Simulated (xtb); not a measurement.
# C2H5FSZn (SMILES [CH3][Zn][CH](F)S) at GFN2-xTB

What is the vertical singlet–triplet gap of C2H5FSZn at GFN2-xTB? 

Program for the calculation: xtb 6.7.1.

15 further runs of the same task are left out: 15 set aside as unsound or not needed.

**1. The molecule**

C2H5FSZn has 10 atoms, charge 0, and is taken as a singlet. As SMILES, `[CH3][Zn][CH](F)S`. The shape comes from GFN2-xTB, which is rough for such elements, and wasn't checked as a minimum. This is one conformer, not always the lowest.

Bond lengths: C1–Zn2 2.026 Å, Zn2–C3 2.064 Å, C3–F4 1.427 Å, C3–S5 1.805 Å, C1–H6 1.083 Å, C1–H7 1.087 Å, C1–H8 1.086 Å, C3–H9 1.091 Å, S5–H10 1.337 Å. Some angles: C1–Zn2–C3 145.2°, Zn2–C3–F4 86.4°, Zn2–C3–S5 122.3°, F4–C3–S5 109.0°, Zn2–C1–H6 114.4°, Zn2–C1–H7 109.1°, Zn2–C1–H8 108.4°, Zn2–C3–H9 125.0°, F4–C3–H9 104.8°, S5–C3–H9 104.8°.

**2. Energy and forces at GFN2-xTB**

Input file mol.xyz:

```xyz
10

C     -0.48494     0.29692     2.07834
Zn     0.56963    -0.41284     0.50128
C      0.54953    -0.75461    -1.53411
F     -0.86452    -0.90044    -1.40583
S      0.89874     0.54806    -2.73336
H      0.01441     0.19472     3.03352
H     -0.69792     1.35021     1.91785
H     -1.42908    -0.23743     2.12700
H      0.88230    -1.67472    -2.01743
H      0.56184     1.59014    -1.96726
```

Launch:

```bash
$ xtb mol.xyz --json --grad --gfn 2 > out.txt
```

Output, shortened:

```text
* xtb version 6.7.1
[...]
          :  # basis functions                  31          :
[...]
          :  # electrons                        28          :
[...]
          :  Hamiltonian                  GFN2-xTB          :
[...]
          :  net charge                          0          :
          :  unpaired electrons                  0          :
[...]
   *** convergence criteria satisfied after 12 iterations ***
[...]
         ::                     SUMMARY                     ::
         :::::::::::::::::::::::::::::::::::::::::::::::::::::
         :: total energy             -15.293675441163 Eh    ::
         :: gradient norm              0.000720289705 Eh/a0 ::
         :: HOMO-LUMO gap              2.935029672052 eV    ::
         ::.................................................::
         :: SCC energy               -15.390237094362 Eh    ::
         :: -> isotropic ES            0.050095440276 Eh    ::
         :: -> anisotropic ES         -0.000147445223 Eh    ::
         :: -> anisotropic XC          0.003431863484 Eh    ::
         :: -> dispersion             -0.005189084689 Eh    ::
         :: repulsion energy           0.096561653199 Eh    ::
         :: add. restraining           0.000000000000 Eh    ::
         :: total charge              -0.000000000000 e     ::
         :::::::::::::::::::::::::::::::::::::::::::::::::::::
[...]
        14        2.0000           -0.3675963             -10.0028 (HOMO)
        15                         -0.2597360              -7.0678 (LUMO)
[...]
     #   Z          covCN         q      C6AA      α(0)
     1   6 C        3.602    -0.190    24.889     7.214
     2  30 Zn       1.842     0.255   122.165    21.591
     3   6 C        3.489     0.054    21.390     6.890
     4   9 F        0.983    -0.247    11.721     4.045
     5  16 S        1.922    -0.259   152.211    20.765
     6   1 H        0.925     0.057     2.238     2.339
     7   1 H        0.925     0.058     2.219     2.330
     8   1 H        0.925     0.062     2.171     2.304
     9   1 H        0.925     0.057     2.230     2.335
    10   1 H        0.923     0.153     1.374     1.833
[...]
     #   Z sym  total        # sym  WBO       # sym  WBO       # sym  WBO
 ---------------------------------------------------------------------------
     1   6 C    3.986 --     6 H    0.977     8 H    0.961     7 H    0.960
                             2 Zn   0.788     3 C    0.253
     2  30 Zn   1.684 --     1 C    0.788     3 C    0.584     4 F    0.173
     3   6 C    3.711 --     5 S    1.027     9 H    0.961     4 F    0.874
                             2 Zn   0.584     1 C    0.253
     4   9 F    1.103 --     3 C    0.874     2 Zn   0.173
     5  16 S    2.111 --     3 C    1.027    10 H    0.955
     6   1 H    0.996 --     1 C    0.977
     7   1 H    0.997 --     1 C    0.960
     8   1 H    0.996 --     1 C    0.961
     9   1 H    0.997 --     3 C    0.961
    10   1 H    0.977 --     5 S    0.955
 ---------------------------------------------------------------------------
[...]
molecular dipole:
                 x           y           z       tot (Debye)
 q only:        0.480       0.188       1.337
   full:        0.325       0.009       1.386       3.619
molecular quadrupole (traceless):
[...]
          | TOTAL ENERGY              -15.293675441163 Eh   |
          | GRADIENT NORM               0.000720289705 Eh/α |
          | HOMO-LUMO GAP               2.935029672052 eV   |
           -------------------------------------------------
[...]
```

Standard error:

```text
normal termination of xtb
```

Run time: 0.043 s. Hardware: 1 thread of Intel Xeon Platinum 8488C (Sapphire Rapids), shared host.

**3. The triplet**

mol.xyz, as its differences from that of step 2:

```diff
@@ -1,3 +1,3 @@
 10
-
+C2H5FSZn
 C     -0.48494     0.29692     2.07834
```

Launch:

```bash
$ xtb mol.xyz -c 0 -u 2 --grad --gfn 2 | tee out.txt
```

Output, shortened:

```text
* xtb version 6.7.1
[...]
          :  # basis functions                  31          :
[...]
          :  # electrons                        28          :
[...]
          :  Hamiltonian                  GFN2-xTB          :
[...]
          :  net charge                          0          :
          :  unpaired electrons                  2          :
[...]
   *** convergence criteria satisfied after 14 iterations ***
[...]
         ::                     SUMMARY                     ::
         :::::::::::::::::::::::::::::::::::::::::::::::::::::
         :: total energy             -15.171228089524 Eh    ::
         :: gradient norm              0.079684380929 Eh/a0 ::
         :: HOMO-LUMO gap              1.453550438325 eV    ::
         ::.................................................::
         :: SCC energy               -15.267789742723 Eh    ::
         :: -> isotropic ES            0.035581743725 Eh    ::
         :: -> anisotropic ES         -0.000093207310 Eh    ::
         :: -> anisotropic XC          0.001670321208 Eh    ::
         :: -> dispersion             -0.005199067672 Eh    ::
         :: repulsion energy           0.096561653199 Eh    ::
         :: add. restraining           0.000000000000 Eh    ::
         :: total charge              -0.000000000000 e     ::
         :::::::::::::::::::::::::::::::::::::::::::::::::::::
[...]
        15        1.0000           -0.2483872              -6.7590 (HOMO)
        16                         -0.1949702              -5.3054 (LUMO)
[...]
     #   Z          covCN         q      C6AA      α(0)
     1   6 C        3.602    -0.191    24.908     7.217
     2  30 Zn       1.842     0.208   122.785    21.646
     3   6 C        3.489     0.049    21.477     6.904
     4   9 F        0.983    -0.217    11.407     3.991
     5  16 S        1.922    -0.203   149.706    20.593
     6   1 H        0.925     0.042     2.421     2.433
     7   1 H        0.925     0.040     2.444     2.445
     8   1 H        0.925     0.044     2.394     2.420
     9   1 H        0.925     0.071     2.078     2.254
    10   1 H        0.923     0.157     1.347     1.815
[...]
          | TOTAL ENERGY              -15.171228089524 Eh   |
          | GRADIENT NORM               0.079684380929 Eh/α |
          | HOMO-LUMO GAP               1.453550438325 eV   |
           -------------------------------------------------
[...]
```

Standard error:

```text
normal termination of xtb
```

Run time: 0.051 s. Hardware: 1 thread of Intel Xeon Platinum 8488C (Sapphire Rapids), shared host.

**4. Results**

Level: GFN2-xTB.

```
                                        quantity          value
                           singlet: total energy   -15.29368 Eh
                          singlet: dipole moment         3.62 D
                            singlet: HOMO energy      -10.00 eV
                            singlet: LUMO energy       -7.07 eV
                          singlet: HOMO–LUMO gap        2.94 eV
                      singlet: dispersion energy  -13.62 kJ/mol
               singlet: largest force on an atom     0.018 eV/Å
         singlet: mean polarisability (D4 model)     71.6 bohr³
                           triplet: total energy   -15.17123 Eh
                          triplet: dipole moment         2.15 D
            triplet: HOMO energy (partly filled)       -6.76 eV
                            triplet: LUMO energy       -5.31 eV
                      triplet: dispersion energy  -13.65 kJ/mol
               triplet: largest force on an atom     2.738 eV/Å
         triplet: mean polarisability (D4 model)     71.7 bohr³
vertical energy of the triplet above the singlet       3.332 eV
```

In words: The method runs without spin polarisation, so open shells lack the exchange term that lowers high spin: such gaps come out too high and can have the wrong sign. At this shape the triplet lies 3.33 eV (77 kcal/mol) above the singlet. Mulliken charges (triplet) run from -0.22 on F4 to +0.21 on Zn2.
